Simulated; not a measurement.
# SiSn4: one candidate of a structure search, part 2 of 2

Where does this trial cell of SiSn4 go when cell and atoms are let free?

DFT PBE, scalar-relativistic, plane waves, PAW. Earlier steps stand in the parts before.

**4. Full relaxation**

The end of the coarse run is made exact in the group found at a tolerance of 0.06 Å and reduced to its primitive cell.

File input.yaml:

```yaml
crystal:
  lattice:
    - [6.3662364771, 0.0, 0.0]
    - [-3.1831182385, 5.5133225156, 0.0]
    - [0.0, 0.0, 5.3354199934]
  atoms:
    - { symbol: Si, position: [0.0, 0.0, 0.0] }
    - { symbol: Sn, position: [0.5, 0.0, 0.5] }
    - { symbol: Sn, position: [0.0, 0.5, 0.5] }
    - { symbol: Sn, position: [0.5, 0.5, 0.5] }
    - { symbol: Sn, position: [0.0, 0.0, 0.5] }
basis:
  ecutwfc: 420
kpoints:
  mp_grid: { grid: [6, 6, 8] }
hamiltonian:
  xc: pbe
scf:
  occupations: { method: gaussian, width: 0.1 }
output:
  forces: true
  stress: true
  eigenvalues: true
  write_density: true
  write_potential: true
  elf: true
  volumetric_format: npy
relax:
  adjacent_minimum: "off"
  f_tol: 0.01
  max_steps: 80
  cell: { stress_tol: 0.05 }
```

Launch:

```
> dft run input.yaml --threads 1 --pin off --max-ram 2560MiB --backend cpu --events-out ev --progress --plain --runs-dir out
```

The log of the run:

```text
Warning: RAYON_NUM_THREADS=1 ignored (pool sized by the plan → 1); use --threads N
Engine: dft, x86_64-unknown-linux-gnu
Pseudopotentials: kind: paw
Pseudopotential: Si, paw, valence charge 4, recommended cutoff 420 eV (normal), Si.paw
Pseudopotential: Sn, paw, valence charge 14, recommended cutoff 420 eV (normal), Sn.paw
Functional definition: PBE
  parameter kappa = 0.804
  parameter beta = 0.06672455060314922
  exchange = pbe_x(kappa = kappa, mu = beta*pi^2/3)
  correlation = pbe_c(beta = beta)
Crystal: 5 atoms, lattice volume = 187.269 Å³
Basis set: ecut = 420 eV, 3665 PW (Γ), exchange–correlation on 90×90×72 points (8 copies of the dense FFT grid, shifted against one another)
Bands: 36, of which v1, the nominal top of the filled ones, is band 30 counted from 1 (29 counted from 0)
Symmetry: 24 space group operations
Space group: P6/mmm (ITA 191), of the structure as read, at distance tolerance 5.7e-5 Å
k-points: 35 of 288
Non-local potential: Si, projectors of the file, l = 0: 2, l = 1: 2, l = 2: 2
Non-local potential: Sn, projectors of the file, l = 0: 2, l = 1: 2, l = 2: 2, l = 3: 2
PAW form: soft (Blöchl's): semilocal exchange-correlation on the pseudo side does not see the compensation charge
PAW one-centre angular grid: Si, 110 points (default); XC on 64 Gauss nodes
PAW one-centre angular grid: Sn, 590 points (default); XC on 64 Gauss nodes
Initial density: superposition of atomic densities (neutral atoms: chi_scale 0, normalization atom), corrected by the library's trained network
Initial wavefunctions: pseudopotential atomic-orbital guess
Functional: x = pbe(κ = 0.804, μ = 0.2195149727645171), c = pbe(β = 0.06672455060314922)
SCF iter   1: F=—  HF=-24728.949451 eV  |F-HF|=—  |Δ(HF+E_count)|=         —  Δρ=3.97e-3  dr2=1.36e-1  ethr=1.77e-3  ⟨swp⟩=7.3  Hψ=5299  notcnv=0
preconditioner: auto → LDOS  [metal: Δε(μ)=0.025 eV  Ē_g=17.401 eV  σ=0.100 eV  W_gap=0.14  n_scr=26 (ndim 8)  ℏωp=21.0 eV  f_vac=0.113  D(μ)=2.98/eV (n_scr^D=20)  β→1.0]
SCF iter   2: F=—  HF=-24728.929816 eV  |F-HF|=—  |Δ(HF+E_count)|=   1.96e-2  Δρ=1.13e-3  dr2=6.29e-3  ethr=2.27e-4  ⟨swp⟩=2.0  Hψ=1723  notcnv=0  defer=11
SCF iter   3: F=—  HF=-24728.928646 eV  |F-HF|=—  |Δ(HF+E_count)|=   1.17e-3  Δρ=3.28e-4  dr2=3.36e-4  ethr=1.05e-5  ⟨swp⟩=2.5  Hψ=2262  notcnv=0  defer=11
SCF iter   4: F=—  HF=-24728.928580 eV  |F-HF|=—  |Δ(HF+E_count)|=   6.61e-5  Δρ=6.05e-5  dr2=1.37e-5  ethr=5.61e-7  ⟨swp⟩=2.0  Hψ=2269  notcnv=0  defer=11
SCF iter   5: F=—  HF=-24728.928585 eV  |F-HF|=—  |Δ(HF+E_count)|=   5.38e-6  Δρ=1.76e-5  dr2=1.24e-6  ethr=2.28e-8  ⟨swp⟩=2.0  Hψ=2191  notcnv=0  defer=10
SCF iter   6: F=-24728.928585 eV  HF=-24728.928585 eV  |F-HF|=6.16e-9  |Δ(HF+E_count)|=   2.32e-7  Δρ=4.12e-6  dr2=4.85e-8  ethr=1.67e-10  ⟨swp⟩=13.0  Hψ=10071  notcnv=0
SCF 1 converged in 6 iterations: F = -24728.928585 eV  dr2 = 4.85e-8
relax step   1: F+E_penalty+E_count = -24728.92858531 eV  Δ(F+E_penalty+E_count) = +0.000e0 eV  max|allowed force component| = 8.141e-29 eV/Å  Δτ_max = 0.0000 Å  P = -0.073 GPa  Ω = 187.269 Å³  (6 SCF iters, dr2 threshold 1.00e-7 eV, accepted)
Crystal: 5 atoms, lattice volume = 186.155 Å³
Basis set: ecut = 420 eV, 3689 PW (Γ), exchange–correlation on 90×90×72 points (8 copies of the dense FFT grid, shifted against one another)
Initial density: handed on by an earlier stage of this run
Initial wavefunctions: those handed on with the density
iter 1 solved again at ethr=6.53e-6 eV; its pass at ethr=3.10e-3 eV (dr2=3.92e-3 eV) is discarded
SCF iter   1: F=—  HF=-24728.943583 eV  |F-HF|=—  |Δ(HF+E_count)|=         —  Δρ=7.55e-4  dr2=4.04e-3  ethr=6.53e-6  ⟨swp⟩=1.7  Hψ=7233  notcnv=0
preconditioner: auto → LDOS  [metal: Δε(μ)=0.056 eV  Ē_g=17.347 eV  σ=0.100 eV  W_gap=0.30  n_scr=26 (ndim 8)  ℏωp=21.1 eV  f_vac=0.104  D(μ)=3.61/eV (n_scr^D=20)  β→1.0]
SCF iter   2: F=—  HF=-24728.942886 eV  |F-HF|=—  |Δ(HF+E_count)|=   6.98e-4  Δρ=1.56e-4  dr2=4.39e-5  ethr=6.53e-6  ⟨swp⟩=2.0  Hψ=1510  notcnv=0
SCF iter   3: F=—  HF=-24728.942880 eV  |F-HF|=—  |Δ(HF+E_count)|=   6.03e-6  Δρ=4.65e-5  dr2=4.63e-6  ethr=8.33e-10  ⟨swp⟩=15.7  Hψ=12708  notcnv=0
SCF iter   4: F=—  HF=-24728.942879 eV  |F-HF|=—  |Δ(HF+E_count)|=   9.84e-7  Δρ=1.69e-5  dr2=9.23e-7  ethr=8.33e-10  ⟨swp⟩=12.9  Hψ=11527  notcnv=0
SCF iter   5: F=-24728.942879 eV  HF=-24728.942879 eV  |F-HF|=1.42e-8  |Δ(HF+E_count)|=   1.01e-7  Δρ=3.42e-6  dr2=4.04e-8  ethr=8.33e-10  ⟨swp⟩=10.9  Hψ=9352  notcnv=0
SCF 2 converged in 5 iterations: F = -24728.942879 eV  dr2 = 4.04e-8
relax step   2: F+E_penalty+E_count = -24728.94287854 eV  Δ(F+E_penalty+E_count) = -1.429e-2 eV  max|allowed force component| = 2.710e-29 eV/Å  Δτ_max = 0.0000 Å  P = -0.043 GPa  Ω = 186.155 Å³  energy of the carried Pulay correction = +1.346e-4 eV  (5 SCF iters, dr2 threshold 5.00e-7 eV, accepted)
Crystal: 5 atoms, lattice volume = 185.710 Å³
iter 1 solved again at ethr=1.32e-7 eV; its pass at ethr=3.10e-3 eV (dr2=7.93e-5 eV) is discarded
SCF iter   1: F=—  HF=-24728.943246 eV  |F-HF|=—  |Δ(HF+E_count)|=         —  Δρ=1.22e-4  dr2=9.30e-5  ethr=1.32e-7  ⟨swp⟩=3.0  Hψ=6812  notcnv=0
preconditioner: auto → LDOS  [metal: Δε(μ)=0.051 eV  Ē_g=17.353 eV  σ=0.100 eV  W_gap=0.28  n_scr=26 (ndim 8)  ℏωp=21.1 eV  f_vac=0.102  D(μ)=3.57/eV (n_scr^D=20)  β→1.0]
SCF iter   2: F=—  HF=-24728.943229 eV  |F-HF|=—  |Δ(HF+E_count)|=   1.70e-5  Δρ=2.73e-5  dr2=1.32e-6  ethr=1.32e-7  ⟨swp⟩=2.0  Hψ=1587  notcnv=0
SCF iter   3: F=—  HF=-24728.943216 eV  |F-HF|=—  |Δ(HF+E_count)|=   1.33e-5  Δρ=1.23e-5  dr2=3.22e-7  ethr=1.17e-10  ⟨swp⟩=13.2  Hψ=10002  notcnv=0
SCF iter   4: F=-24728.943216 eV  HF=-24728.943216 eV  |F-HF|=3.13e-8  |Δ(HF+E_count)|=   1.13e-7  Δρ=3.43e-6  dr2=5.35e-8  ethr=1.17e-10  ⟨swp⟩=7.8  Hψ=8792  notcnv=0
SCF 3 converged in 4 iterations: F = -24728.943216 eV  dr2 = 5.35e-8
relax step   3: F+E_penalty+E_count = -24728.94321553 eV  Δ(F+E_penalty+E_count) = -3.370e-4 eV  max|allowed force component| = 4.018e-29 eV/Å  Δτ_max = 0.0000 Å  P = +0.005 GPa  Ω = 185.710 Å³  energy of the carried Pulay correction = +1.890e-4 eV  (4 SCF iters, dr2 threshold 7.04e-8 eV, accepted)
Initial wavefunctions: pseudopotential atomic-orbital guess (no wavefunctions were taken with the density)
iter 1 solved again at ethr=3.03e-7 eV; its pass at ethr=3.10e-3 eV (dr2=1.82e-4 eV) is discarded
SCF iter   1: F=—  HF=-24728.943056 eV  |F-HF|=—  |Δ(HF+E_count)|=         —  Δρ=1.55e-5  dr2=9.03e-8  ethr=3.03e-7  ⟨swp⟩=3.4  Hψ=8568  notcnv=0
eigensolver tolerance schedule: the retry pair's looser diagonalisation over-reported the residual by 2012.59 of it (diagonalisation noise at 0.24 of the residual, at the tolerance the schedule requests for it); recorded, not acted on — ethr = c·dr2/N_el stays at c = 1.0e-1
preconditioner: auto → LDOS  [metal: Δε(μ)=0.050 eV  Ē_g=17.354 eV  σ=0.100 eV  W_gap=0.28  n_scr=26 (ndim 8)  ℏωp=21.1 eV  f_vac=0.102  D(μ)=3.56/eV (n_scr^D=20)  β→1.0]
SCF iter   2: F=—  HF=-24728.943041 eV  |F-HF|=—  |Δ(HF+E_count)|=   1.55e-5  Δρ=1.61e-6  dr2=5.62e-9  ethr=1.50e-10  ⟨swp⟩=3.3  Hψ=3134  notcnv=0
SCF iter   3: F=—  HF=-24728.943041 eV  |F-HF|=—  |Δ(HF+E_count)|=  1.67e-10  Δρ=8.32e-7  dr2=1.50e-9  ethr=9.37e-12  ⟨swp⟩=2.0  Hψ=2315  notcnv=0
SCF iter   4: F=—  HF=-24728.943041 eV  |F-HF|=—  |Δ(HF+E_count)|=  4.07e-10  Δρ=2.57e-7  dr2=1.89e-10  ethr=2.50e-12  ⟨swp⟩=2.0  Hψ=2297  notcnv=0
SCF iter   5: F=-24728.943041 eV  HF=-24728.943041 eV  |F-HF|=0.00e0  |Δ(HF+E_count)|=    0.00e0  Δρ=5.69e-8  dr2=9.43e-12  ethr=1.00e-12  ⟨swp⟩=8.6  Hψ=6688  notcnv=0
SCF 4 converged in 5 iterations: F = -24728.943041 eV  dr2 = 9.43e-12
relax step   4: F+E_penalty+E_count = -24728.94304057 eV  Δ(F+E_penalty+E_count) = +1.750e-4 eV  max|allowed force component| = 3.692e-29 eV/Å  Δτ_max = 0.0000 Å  P = +0.004 GPa  Ω = 185.710 Å³  stress off target by 7.34e-3 GPa  SCF on the basis re-selected at this cell (its energy is not comparable with the rows above)  (5 SCF iters)
basis re-selected at this cell: Δ(F+E_penalty+E_count) = +1.750e-4 eV, ΔP = -0.000 GPa vs the last step (what re-selecting the basis moved, of the pressure what is left beyond the Pulay correction that the steps carried, after the strain that the cell walked since its last selection, with what the two solves' SCF thresholds leave and, on support functions, any second-order correction that the steps lacked; it is no measure of the basis error at this ecutwfc). This SCF's stress stands 7.34e-3 GPa from its target on what of the cell is left free (relax.cell.stress_tol is 5.00e-2 GPa) and its largest allowed force component is 3.69e-29 eV/Å (relax.f_tol is 1.00e-2 eV/Å): within both
SCF converged after 5 iterations
Free energy (F): -24728.943041 eV
Harris-Foulkes:  -24728.943041 eV  (|F-HF|=0.00e0)
Internal energy: -24728.925263 eV  (E = F + TS)
E sigma→0 (E₀):  -24728.934152 eV
Entropy (-TS):   -0.017778 eV (-3.556 meV/atom)
Fermi energy:    5.676852 eV
--- Per-component energies (eV) ---
  E_band       = -599.911274
  E_kinetic    = 777.315066
  E_local      = -5623.295057  (includes V_loc(G=0)·N_el)
  E_nonlocal   = -104.444901
  E_hartree    = 3094.348695
  E_xc         = -1582.144192
  E_vxc        = -425.533406  (∫ρ·V_xc dr)
  E_paw        = -17050.910149  (= ΣΔE_a)
  E_vpaw       = -1412.650237  (= ΣTr[D̂ρ^β])
  E_aug_tail   = 0.000006  (compensation charges beyond the density's cutoff)
  E_ewald      = -4239.794731
  E_smearing   = -0.017778  (= −TS)
  E_closure    = 0.000000  (closes the sum)
  Σ components = -24728.943041   (vs F -24728.943041, Δ=0.00e0)
--- Forces (eV/Å), atoms counted from 1 ---
  atom   1  Si     0.00000000    -0.00000000     0.00000000
  atom   2  Sn    -0.00000000    -0.00000000     0.00000000
  atom   3  Sn     0.00000000    -0.00000000     0.00000000
  atom   4  Sn     0.00000000     0.00000000     0.00000000
  atom   5  Sn     0.00000000    -0.00000000     0.00000000
  max |Σ_I F_I| component: 2.58e-29 eV/Å
--- Stress (GPa, compression-positive) ---
        0.007341      -0.000000       0.000000
       -0.000000       0.007341       0.000000
        0.000000       0.000000      -0.001515
  P = ⅓ Tr σ = 0.0044 GPa (0.044 kbar)
--- Band table (eV; the first three rows and the last of 35) ---
  k-point 0: bands = ["-15.8811", "-15.8808", "-15.8808", "-15.8472", "-15.7957", "-15.7840", "-15.7840", "-15.7808", "-15.7808", "-15.7246", "-15.6983", "-15.6983", "-15.6630", "-15.6630", "-15.6202", "-15.5834", "-15.5834", "-15.5815", "-15.5325", "-15.5325", "-4.5221", "-1.5365", "0.4523", "0.4523", "1.8460", "1.8460", "2.1527", "2.2676", "2.3633", "5.6582", "6.7525", "6.7525", "7.8809", "7.8809", "9.4643", "10.4334"]
  k-point 1: bands = ["-15.8810", "-15.8807", "-15.8807", "-15.8469", "-15.7958", "-15.7841", "-15.7841", "-15.7808", "-15.7808", "-15.7246", "-15.6983", "-15.6983", "-15.6629", "-15.6629", "-15.6193", "-15.5835", "-15.5835", "-15.5815", "-15.5325", "-15.5325", "-4.4727", "-1.5525", "0.4670", "0.4670", "1.1245", "1.8882", "1.8882", "2.2805", "3.5794", "5.4585", "6.5253", "6.5253", "7.6731", "7.6731", "9.9270", "10.2657"]
  k-point 2: bands = ["-15.8809", "-15.8807", "-15.8807", "-15.8463", "-15.7959", "-15.7842", "-15.7842", "-15.7808", "-15.7808", "-15.7246", "-15.6984", "-15.6984", "-15.6627", "-15.6627", "-15.6173", "-15.5836", "-15.5836", "-15.5815", "-15.5324", "-15.5324", "-4.3396", "-1.6255", "0.2933", "0.5034", "0.5034", "1.9981", "1.9981", "2.3122", "4.5168", "5.6087", "6.0490", "6.0490", "7.2584", "7.2584", "10.2542", "10.2542"]
  k-point 34: bands = ["-15.8106", "-15.7975", "-15.7975", "-15.7863", "-15.7863", "-15.7676", "-15.7633", "-15.7621", "-15.7621", "-15.7376", "-15.7376", "-15.7072", "-15.6880", "-15.6880", "-15.6792", "-15.6320", "-15.6044", "-15.6044", "-15.5930", "-15.5930", "-2.8107", "-2.1980", "-2.1980", "-1.7932", "1.2018", "3.9646", "3.9646", "4.1360", "4.1360", "6.9417", "6.9422", "7.2165", "7.2165", "7.6931", "7.6931", "9.2376"]
--- Relaxed structure (3 steps of the walk, 3 accepted, 1 SCFs on fresh bases) ---
  F+E_penalty+E_count = -24728.94304057 eV   max|allowed force component| = 3.692e-29 eV/Å   (the final SCF, on the basis selected at the relaxed cell)
  cell:  # Å, volume = 185.7098 Å³
    - [6.39837935985883, -2.9013321785697443e-11, -2.50024048371029e-34]
    - [-3.199189679904289, 5.541159068702268, 1.2501202418453265e-34]
    - [1.496716658843513e-34, -5.986866635374052e-35, 5.237984346073338]
  atoms:
    - { symbol: Si, position: [-1.4196898563659068e-34, 8.878624328036043e-36, 9.325074744171795e-36] }
    - { symbol: Sn, position: [0.49999999999999994, 5.4021790036104964e-36, 0.5] }
    - { symbol: Sn, position: [2.7755575615628914e-17, 0.49999999999999994, 0.5] }
    - { symbol: Sn, position: [0.5, 0.5, 0.5] }
    - { symbol: Sn, position: [-6.840499639524627e-35, -7.859765799605494e-36, 0.5] }
```

Run time: 49 s. Hardware: 1 thread of Intel Xeon Platinum 8488C (Sapphire Rapids), shared host; peak memory 0.57 GiB.

The steps of the relaxation:

```csv
step,energy from step 1 (eV/cell),largest force component (eV/Å),pressure (GPa),volume (Å³)
1,0.0000,0.0000,-0.07,187.27
2,-0.0143,0.0000,-0.04,186.16
3,-0.0146,0.0000,0.00,185.71
4,-0.0145,0.0000,0.00,185.71
```

Step 1 is the start. Step 4 repeats the geometry before it on a plane-wave basis chosen anew for that cell, so its energy need not be comparable with the rows above.

|  | before | after | change |
| --- | --- | --- | --- |
| a (Å) | 6.366 | 6.398 | +0.5 % |
| b (Å) | 6.366 | 6.398 | +0.5 % |
| c (Å) | 5.335 | 5.238 | -1.8 % |
| volume (Å³/atom) | 37.45 | 37.14 | -0.8 % |
| shortest distance (Å) | 2.668 | 2.619 | -1.8 % |
| space group (0.01 Å) | P6/mmm | P6/mmm | same |

The run keeps the 24 symmetry operations of the start, so it could not have lowered the symmetry.

Density in a lattice plane of the grid's cell (edges 6.40 and 5.24 Å, at 0.000 of the third edge), which holds Si and Sn.

Values in e/Å³, 10 rows by 12 columns:
```
 0.33  0.37  0.19  0.06  0.03  0.02  0.02  0.02  0.03  0.06  0.19  0.37
 0.42  0.30  0.13  0.06  0.05  0.06  0.08  0.06  0.05  0.06  0.13  0.30
 0.55  0.35  0.15  0.08  0.12  0.26  0.42  0.26  0.12  0.08  0.15  0.35
 4.93  1.71  0.29  0.14  0.29  1.72  4.91  1.72  0.29  0.14  0.29  1.71
15.87  4.63  0.43  0.18  0.44  4.62 15.78  4.62  0.44  0.18  0.43  4.62
 4.93  1.71  0.29  0.14  0.29  1.72  4.91  1.72  0.29  0.14  0.29  1.71
 0.55  0.35  0.15  0.08  0.12  0.26  0.42  0.26  0.12  0.08  0.15  0.35
 0.42  0.30  0.13  0.06  0.05  0.06  0.08  0.06  0.05  0.06  0.13  0.30
 0.33  0.37  0.19  0.06  0.03  0.02  0.02  0.02  0.03  0.06  0.19  0.37
 0.03  0.28  0.23  0.06  0.02  0.01  0.01  0.01  0.02  0.06  0.23  0.28
```
Columns run along the first of these edges and rows up along the second, over one cell in 12 and 10 even steps from the bottom left corner. Atoms in the plane (fractional): Si at (1.00, 0.00), Sn at (0.50, 0.50), Sn at (1.00, 0.50).

ELF in the same plane.

Ten even steps from '0' (0.00) to '9' (0.83):
```
668997521000000012579986
899985311112221111358999
999753211244544211235799
766542223455555432224566
444443234444444443234444
223344344433233444344332
002334444420002444443320
001334444310001344443310
002334444420002444443320
223344344433233444344332
444443234444444443234444
766542223455555432224566
999753211244544211235799
899985311112221111358999
668997521000000012579986
977998531000000013589977
```
Columns run along the first of these edges and rows up along the second, over one cell in 24 and 16 even steps from the bottom left corner. Atoms in the plane (fractional): Si at (1.00, 0.00), Sn at (0.50, 0.50), Sn at (1.00, 0.50).

Both are smooth fields of the valence electrons: close to the nuclei they are not physical.

The highest ELF values outside the cores: 0.84 in the shell around Si, 1.0 Å from Si; 0.47 beside Sn, off the lines to its neighbours, 1.5 Å from Sn.

**5. A run with other settings**

File input.yaml:

```yaml
crystal:
  lattice:
    - [6.3983793599, 0.0, 0.0]
    - [-3.1991896799, 5.5411590687, 0.0]
    - [0.0, 0.0, 5.2379843461]
  atoms:
    - { symbol: Si, position: [0.0, 0.0, 0.0] }
    - { symbol: Sn, position: [0.5, 0.0, 0.5] }
    - { symbol: Sn, position: [0.0, 0.5, 0.5] }
    - { symbol: Sn, position: [0.5, 0.5, 0.5] }
    - { symbol: Sn, position: [0.0, 0.0, 0.5] }
basis:
  ecutwfc: 420
kpoints:
  mp_grid: { grid: [6, 6, 8] }
hamiltonian:
  xc: pbe
scf:
  occupations: { method: gaussian, width: 0.1 }
  convergence: { dr2_threshold: 0.0 }
  max_iter: 60
output:
  forces: true
  eigenvalues: true
  stress: true
```

Launch:

```
> dft run input.yaml --threads 1 --pin off --max-ram 2560MiB --backend cpu --events-out ev --progress --plain --runs-dir out
```

The log of the run:

```text
Error: invalid value for `scf.convergence.dr2_threshold`: must be finite and > 0; got 0 eV
```

Wall time 0.02 s (1 thread of Intel Xeon Platinum 8488C (Sapphire Rapids), shared host); peak memory 0.041 GiB.

**6. Why it ended so**

The program refused the input before any cycle. The line that matters: «invalid value for `scf.convergence.dr2_threshold`: must be finite and > 0; got 0 eV»

In the input, scf.convergence.dr2_threshold is 0.0. A value lies outside the range that the key allows.

Remedy: delete scf.convergence.dr2_threshold (the default then holds).

**7. Outcome**

This closing draws on all 2 parts. Changes of volume or cell count from the first structure of part 1.

| quantity | value |
| --- | --- |
| symmetry at the end (tolerance 0.05 Å) | space group P6/mmm (No. 191) |
| conventional cell | a = 6.398 Å, b = 6.398 Å, c = 5.238 Å, α = 90.00°, β = 90.00°, γ = 120.00° |
| volume | 37.14 Å³/atom |
| energy over the elements, grey Sn | +0.75 eV/atom |
| gap on the mesh | none (metal) |

**Reading.** The space group P6/mmm (No. 191) is kept, and the volume per atom grows by 23.2 % from the first guess. With a positive formation energy it can't be a ground state. No finished test with a distortion of lower symmetry is shown, so the end may be a saddle point.
